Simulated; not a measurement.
# C₆H₆Al+: geometry at several levels, part 2 of 2

Aim: geometry at several levels, for C₆H₆Al+, with the cost of each level. Charge +1.

Gaussian bases. Earlier steps stand in the parts before.

**5. Relaxation, LDA/def2-SVP**

input.yaml reads:

```yaml
crystal:
  periodic: [false, false, false]
  atoms:
    - { symbol: Al, position_ang: [0.33469255, -1.6872067, 0.13358187] }
    - { symbol: C, position_ang: [-0.66737336, 0.40329336, -1.33547857] }
    - { symbol: C, position_ang: [-1.49828974, 0.32834769, -0.19547376] }
    - { symbol: C, position_ang: [-0.953797, 0.54061047, 1.09061205] }
    - { symbol: C, position_ang: [0.42160874, 0.82705681, 1.23688979] }
    - { symbol: C, position_ang: [1.25261687, 0.90202706, 0.09699752] }
    - { symbol: C, position_ang: [0.7081082, 0.68985131, -1.18886933] }
    - { symbol: H, position_ang: [-1.09221329, 0.2399141, -2.33758432] }
    - { symbol: H, position_ang: [-2.57024709, 0.10638301, -0.30988237] }
    - { symbol: H, position_ang: [-1.60166092, 0.48441741, 1.97860132] }
    - { symbol: H, position_ang: [0.84543636, 0.99342504, 2.23888538] }
    - { symbol: H, position_ang: [2.32391479, 1.12731468, 0.21081546] }
    - { symbol: H, position_ang: [1.3553539, 0.74968576, -2.07700505] }
total_charge: 1
basis:
  gaussian: { orbitals: def2-SVP }
hamiltonian:
  xc: lda
relax:
  f_tol: 0.004
  max_steps: 150
```

Command:

```bash
$ dft run input.yaml --threads 4 --pin off --max-ram 10240MiB --backend cpu --events-out ev --progress --plain --runs-dir out
```

The program printed:

```text
Warning: RAYON_NUM_THREADS=4 ignored (pool sized by the plan → 4); use --threads N
The last accepted step is kept in <dir> (removed where the run ends without a failure and the disk answers)
Engine: dft, aarch64-unknown-linux-gnu
Functional definition: SPW92
  exchange = slater_x
  correlation = pw_c
1489 factors; their error is unknown
mean field evaluation 1: about -12759.4986 eV, gradient 1.1e2 eV
mean field evaluation 2: about -12026.9593 eV, gradient 5.0e2 eV
mean field evaluation 4: about -12814.8593 eV, gradient 2.3e1 eV
mean field evaluation 8: about -12816.4209 eV, gradient 5.0e-1 eV
mean field evaluation 16: about -12816.3244 eV, gradient 2.0e-3 eV
mean field -12816.32444024 eV, -470.9912359623 hartree, gradient 5.5e-5 eV, S^2 0.000000; 0 other end points of the search recorded, 0 dependent functions left out
the calculation of the forces begins
reference -12816.32448085 eV, -470.9912374543 hartree; 27, 27 occupied and 105, 105 virtual orbitals, 1489 factors
relax step   1: F+E_penalty+E_count = -12816.32444024 eV  Δ(F+E_penalty+E_count) = +0.000e0 eV  max|allowed force component| = 6.213e-1 eV/Å  Δτ_max = 0.0000 Å  (31 SCF iters, accepted)
these checks for a lower state are left out or cut short: starts, cluster_reference, orbital_swaps, neighbouring_geometries, increment
1489 factors; their error is unknown
mean field -12816.35370714 eV, -470.9923115008 hartree, gradient 1.3e-5 eV, S^2 0.000000; 0 other end points of the search recorded, 0 dependent functions left out
the calculation of the forces begins
reference -12816.35374791 eV, -470.9923129990 hartree; 27, 27 occupied and 105, 105 virtual orbitals, 1489 factors
relax step   2: F+E_penalty+E_count = -12816.35370714 eV  Δ(F+E_penalty+E_count) = -2.927e-2 eV  max|allowed force component| = 1.857e-1 eV/Å  Δτ_max = 0.1177 Å  (30 SCF iters, accepted)
these checks for a lower state are left out or cut short: starts, cluster_reference, orbital_swaps, neighbouring_geometries, increment
1489 factors; their error is unknown
mean field evaluation 32: about -12816.3585 eV, gradient 2.2e-4 eV
mean field -12816.35851504 eV, -470.9924881878 hartree, gradient 1.4e-5 eV, S^2 0.000000; 0 other end points of the search recorded, 0 dependent functions left out
the calculation of the forces begins
reference -12816.35855572 eV, -470.9924896827 hartree; 27, 27 occupied and 105, 105 virtual orbitals, 1489 factors
relax step   3: F+E_penalty+E_count = -12816.35851504 eV  Δ(F+E_penalty+E_count) = -4.808e-3 eV  max|allowed force component| = 1.646e-2 eV/Å  Δτ_max = 0.0233 Å  (30 SCF iters, accepted)
these checks for a lower state are left out or cut short: starts, cluster_reference, orbital_swaps, neighbouring_geometries, increment
1489 factors; their error is unknown
mean field -12816.35896343 eV, -470.9925046658 hartree, gradient 1.4e-5 eV, S^2 0.000000; 0 other end points of the search recorded, 0 dependent functions left out
the calculation of the forces begins
reference -12816.35900414 eV, -470.9925061620 hartree; 27, 27 occupied and 105, 105 virtual orbitals, 1489 factors
relax step   4: F+E_penalty+E_count = -12816.35896343 eV  Δ(F+E_penalty+E_count) = -4.484e-4 eV  max|allowed force component| = 8.222e-3 eV/Å  Δτ_max = 0.0121 Å  (30 SCF iters, accepted)
these checks for a lower state are left out or cut short: starts, cluster_reference, orbital_swaps, neighbouring_geometries, increment
1489 factors; their error is unknown
mean field -12816.35899824 eV, -470.9925059452 hartree, gradient 2.5e-5 eV, S^2 0.000000; 0 other end points of the search recorded, 0 dependent functions left out
the calculation of the forces begins
reference -12816.35903895 eV, -470.9925074412 hartree; 27, 27 occupied and 105, 105 virtual orbitals, 1489 factors
relax step   5: F+E_penalty+E_count = -12816.35899824 eV  Δ(F+E_penalty+E_count) = -3.481e-5 eV  max|allowed force component| = 2.390e-4 eV/Å  Δτ_max = 0.0030 Å  (31 SCF iters, accepted)
1489 factors; their error is unknown
mean field evaluation 64: about -12816.4549 eV, gradient 4.8e-1 eV
mean field -12816.35899824 eV, -470.9925059452 hartree, gradient 7.2e-6 eV, S^2 0.000000; 1 other end points of the search recorded, 0 dependent functions left out
the calculation of the forces begins
reference -12816.35903895 eV, -470.9925074412 hartree; 27, 27 occupied and 105, 105 virtual orbitals, 1489 factors
Total energy: -12816.35903895 eV, -470.9925074412 hartree
Atom 0 at     0.320027    -1.603219     0.128240 Å, force    -0.000032     0.000138    -0.000014 eV/Å
Atom 1 at    -0.662574     0.400255    -1.325653 Å, force    -0.000002     0.000125     0.000089 eV/Å
Atom 2 at    -1.487487     0.326051    -0.194172 Å, force     0.000207     0.000087    -0.000009 eV/Å
Atom 3 at    -0.947010     0.536193     1.082527 Å, force     0.000106     0.000132    -0.000134 eV/Å
Atom 4 at     0.418381     0.820545     1.227744 Å, force    -0.000101     0.000016    -0.000185 eV/Å
Atom 5 at     1.243301     0.894706     0.096264 Å, force    -0.000130     0.000109    -0.000042 eV/Å
Atom 6 at     0.702826     0.684568    -1.180437 Å, force    -0.000169     0.000031     0.000239 eV/Å
Atom 7 at    -1.087694     0.232050    -2.330899 Å, force    -0.000004    -0.000114    -0.000097 eV/Å
Atom 8 at    -2.562262     0.099402    -0.308324 Å, force    -0.000080    -0.000125     0.000009 eV/Å
Atom 9 at    -1.596134     0.475047     1.973842 Å, force    -0.000026    -0.000114     0.000080 eV/Å
Atom 10 at     0.844578     0.983340     2.233426 Å, force     0.000058    -0.000088     0.000090 eV/Å
Atom 11 at     2.319164     1.115909     0.210849 Å, force     0.000105    -0.000094     0.000021 eV/Å
Atom 12 at     1.353035     0.740273    -2.071318 Å, force     0.000068    -0.000104    -0.000047 eV/Å
Dipole moment:     0.059048    -0.295637     0.023665 e Å
```

Wall time 11 s (4 threads of Arm Neoverse N1, shared host); peak memory 0.18 GiB.

Step by step:

| step | energy from step 1 (eV) | largest force component (eV/Å) |
| --- | --- | --- |
| 1 | 0.0000 | 0.6213 |
| 2 | -0.0293 | 0.1857 |
| 3 | -0.0341 | 0.0165 |
| 4 | -0.0345 | 0.0082 |
| 5 | -0.0346 | 0.0002 |

Step 1 is the start.

Before: Bond lengths: C2–C3 1.413 Å, C3–C4 1.413 Å, C4–C5 1.413 Å, C5–C6 1.413 Å, C2–C7 1.413 Å, C6–C7 1.412 Å, C2–H8 1.101 Å, C3–H9 1.101 Å, C4–H10 1.101 Å, C5–H11 1.101 Å, C6–H12 1.101 Å, C7–H13 1.101 Å. Angles (14 of 18 angles, heavy atoms first): C2–C3–C4 120.0°, C3–C2–C7 120.0°, C3–C4–C5 120.0°, C4–C5–C6 120.0°, C5–C6–C7 120.0°, C2–C7–C6 120.0°, C2–C3–H9 120.0°, C4–C3–H9 120.0°, C3–C2–H8 120.0°, C7–C2–H8 120.0°, C3–C4–H10 120.0°, C5–C4–H10 120.0°, C4–C5–H11 120.0°, C6–C5–H11 120.0°.

After: Bond lengths: C2–C3 1.402 Å, C3–C4 1.402 Å, C4–C5 1.402 Å, C5–C6 1.402 Å, C2–C7 1.402 Å, C6–C7 1.402 Å, C2–H8 1.104 Å, C3–H9 1.104 Å, C4–H10 1.104 Å, C5–H11 1.104 Å, C6–H12 1.104 Å, C7–H13 1.104 Å. Angles (14 of 18 angles, heavy atoms first): C2–C3–C4 120.0°, C3–C2–C7 120.0°, C3–C4–C5 120.0°, C4–C5–C6 120.0°, C5–C6–C7 120.0°, C2–C7–C6 120.0°, C2–C3–H9 120.0°, C4–C3–H9 120.0°, C3–C2–H8 120.0°, C7–C2–H8 120.0°, C3–C4–H10 120.0°, C5–C4–H10 120.0°, C4–C5–H11 120.0°, C6–C5–H11 120.0°.

**6. Relaxation, PBE-D4/def2-SVP**

input.yaml, as its differences from that of step 5:

```diff
@@ -20,3 +20,4 @@
 hamiltonian:
-  xc: lda
+  xc: pbe
+  dispersion: d4
 relax:
```

Command:

```bash
$ dft run input.yaml --threads 4 --pin off --max-ram 10240MiB --backend cpu --events-out ev --progress --plain --runs-dir out
```

The program printed:

```text
Warning: RAYON_NUM_THREADS=4 ignored (pool sized by the plan → 4); use --threads N
[... 2 set-up lines as earlier in the session ...]
Functional definition: PBE
  parameter kappa = 0.804
  parameter beta = 0.06672455060314922
  exchange = pbe_x(kappa = kappa, mu = beta*pi^2/3)
  correlation = pbe_c(beta = beta)
1489 factors; their error is unknown
mean field evaluation 1: about -12836.5336 eV, gradient 1.1e2 eV
mean field evaluation 2: about -12128.7825 eV, gradient 4.9e2 eV
mean field evaluation 4: about -12889.7339 eV, gradient 2.5e1 eV
mean field evaluation 8: about -12891.5869 eV, gradient 5.3e-1 eV
mean field evaluation 16: about -12891.4866 eV, gradient 2.0e-3 eV
mean field -12891.48664052 eV, -473.7533958757 hartree, gradient 5.5e-5 eV, S^2 0.000000; 0 other end points of the search recorded, 0 dependent functions left out
the calculation of the forces begins
reference -12891.48668381 eV, -473.7533974665 hartree; 27, 27 occupied and 105, 105 virtual orbitals, 1489 factors
relax step   1: F+E_penalty+E_count = -12891.93309373 eV  Δ(F+E_penalty+E_count) = +0.000e0 eV  max|allowed force component| = 2.438e-2 eV/Å  Δτ_max = 0.0000 Å  (31 SCF iters, accepted)
these checks for a lower state are left out or cut short: starts, cluster_reference, orbital_swaps, neighbouring_geometries, increment
1489 factors; their error is unknown
mean field -12891.48672743 eV, -473.7533990694 hartree, gradient 7.6e-6 eV, S^2 0.000000; 0 other end points of the search recorded, 0 dependent functions left out
the calculation of the forces begins
reference -12891.48677072 eV, -473.7534006603 hartree; 27, 27 occupied and 105, 105 virtual orbitals, 1489 factors
relax step   2: F+E_penalty+E_count = -12891.93318752 eV  Δ(F+E_penalty+E_count) = -9.380e-5 eV  max|allowed force component| = 6.634e-3 eV/Å  Δτ_max = 0.0094 Å  (32 SCF iters, accepted)
these checks for a lower state are left out or cut short: starts, cluster_reference, orbital_swaps, neighbouring_geometries, increment
1489 factors; their error is unknown
mean field evaluation 32: about -12891.4867 eV, gradient 2.3e-4 eV
mean field -12891.48674449 eV, -473.7533996966 hartree, gradient 7.6e-6 eV, S^2 0.000000; 0 other end points of the search recorded, 0 dependent functions left out
the calculation of the forces begins
reference -12891.48678778 eV, -473.7534012874 hartree; 27, 27 occupied and 105, 105 virtual orbitals, 1489 factors
relax step   3: F+E_penalty+E_count = -12891.93319702 eV  Δ(F+E_penalty+E_count) = -9.502e-6 eV  max|allowed force component| = 2.242e-3 eV/Å  Δτ_max = 0.0020 Å  (32 SCF iters, accepted)
1489 factors; their error is unknown
mean field -12891.48674449 eV, -473.7533996966 hartree, gradient 8.0e-6 eV, S^2 0.000000; 1 other end points of the search recorded, 0 dependent functions left out
the calculation of the forces begins
reference -12891.48678778 eV, -473.7534012874 hartree; 27, 27 occupied and 105, 105 virtual orbitals, 1489 factors
Total energy: -12891.93324031 eV, -473.7698081154 hartree
Atom 0 at     0.335133    -1.679776     0.134258 Å, force     0.000242    -0.000373     0.000135 eV/Å
Atom 1 at    -0.667531     0.403515    -1.335519 Å, force    -0.000548     0.000317     0.002040 eV/Å
Atom 2 at    -1.498551     0.328735    -0.195606 Å, force     0.000508     0.000774    -0.001417 eV/Å
Atom 3 at    -0.954052     0.540494     1.090544 Å, force    -0.001343     0.000221    -0.000403 eV/Å
Atom 4 at     0.421439     0.826961     1.236826 Å, force     0.000848     0.000020    -0.000458 eV/Å
Atom 5 at     1.252481     0.901694     0.096938 Å, force    -0.000476     0.000166     0.002006 eV/Å
Atom 6 at     0.707997     0.689936    -1.189165 Å, force    -0.000548     0.000482    -0.002242 eV/Å
Atom 7 at    -1.091945     0.238979    -2.337631 Å, force     0.000573    -0.000406    -0.000281 eV/Å
Atom 8 at    -2.570353     0.105885    -0.309720 Å, force     0.000054    -0.000161     0.000634 eV/Å
Atom 9 at    -1.601646     0.482714     1.978646 Å, force     0.000136    -0.000569     0.000054 eV/Å
Atom 10 at     0.845593     0.992168     2.238934 Å, force     0.000273     0.000187     0.000135 eV/Å
Atom 11 at     2.324136     1.125289     0.210898 Å, force     0.000230    -0.000414    -0.000032 eV/Å
Atom 12 at     1.355449     0.748524    -2.077313 Å, force     0.000051    -0.000243    -0.000171 eV/Å
Dipole moment:     0.076228    -0.381981     0.030542 e Å
```

Run time: 12 s. Hardware: 4 threads of Arm Neoverse N1, shared host; peak memory 0.18 GiB.

Step by step:

| step | E - E(step 1) (eV) | largest force component (eV/Å) |
| --- | --- | --- |
| 1 | 0.0000 | 0.0244 |
| 2 | -0.0001 | 0.0066 |
| 3 | -0.0001 | 0.0022 |

Step 1 is the start.

Before: Bond lengths: C2–C3 1.413 Å, C3–C4 1.413 Å, C4–C5 1.413 Å, C5–C6 1.413 Å, C2–C7 1.413 Å, C6–C7 1.412 Å, C2–H8 1.101 Å, C3–H9 1.101 Å, C4–H10 1.101 Å, C5–H11 1.101 Å, C6–H12 1.101 Å, C7–H13 1.101 Å. Angles (14 of 18 angles, heavy atoms first): C2–C3–C4 120.0°, C3–C2–C7 120.0°, C3–C4–C5 120.0°, C4–C5–C6 120.0°, C5–C6–C7 120.0°, C2–C7–C6 120.0°, C2–C3–H9 120.0°, C4–C3–H9 120.0°, C3–C2–H8 120.0°, C7–C2–H8 120.0°, C3–C4–H10 120.0°, C5–C4–H10 120.0°, C4–C5–H11 120.0°, C6–C5–H11 120.0°.

After: Bond lengths: C2–C3 1.413 Å, C3–C4 1.413 Å, C4–C5 1.413 Å, C5–C6 1.413 Å, C2–C7 1.413 Å, C6–C7 1.413 Å, C2–H8 1.101 Å, C3–H9 1.101 Å, C4–H10 1.101 Å, C5–H11 1.101 Å, C6–H12 1.101 Å, C7–H13 1.101 Å. Angles (14 of 18 angles, heavy atoms first): C2–C3–C4 120.0°, C3–C2–C7 120.0°, C3–C4–C5 120.0°, C4–C5–C6 120.0°, C5–C6–C7 120.0°, C2–C7–C6 120.0°, C2–C3–H9 120.0°, C4–C3–H9 120.0°, C3–C2–H8 120.0°, C7–C2–H8 120.0°, C3–C4–H10 120.0°, C5–C4–H10 120.0°, C4–C5–H11 120.0°, C6–C5–H11 120.0°.

**7. Geometries side by side**

```csv
level,C2–C3 (Å),C2–C7 (Å),C3–C4 (Å),rotational constants (MHz),CPU time
HF/STO-3G,1.3940,1.3940,1.3940,"2854.5, 2466.3, 2466.3",17 s
HF/6-31G*,1.3948,1.3948,1.3948,"2856.2, 2403, 2403",49 s
LDA/def2-SVP,1.4022,1.4022,1.4022,"2814.5, 2624.6, 2624.6",39 s
PBE-D4/def2-SVP,1.4127,1.4126,1.4126,"2778.8, 2509, 2509",44 s
```

Constants are for the commonest isotopes at the equilibrium geometry; times are CPU times of the relaxations.

**8. Outcome**

What follows sums up all 2 parts.

| quantity | value |
| --- | --- |
| C2–C3 at PBE-D4/def2-SVP | 1.413 Å |
| C2–C7 at PBE-D4/def2-SVP | 1.413 Å |
| C3–C4 at PBE-D4/def2-SVP | 1.413 Å |

What this shows: The C2–C3 distance spreads over 0.019 Å, from HF/STO-3G (shortest) to PBE-D4/def2-SVP.
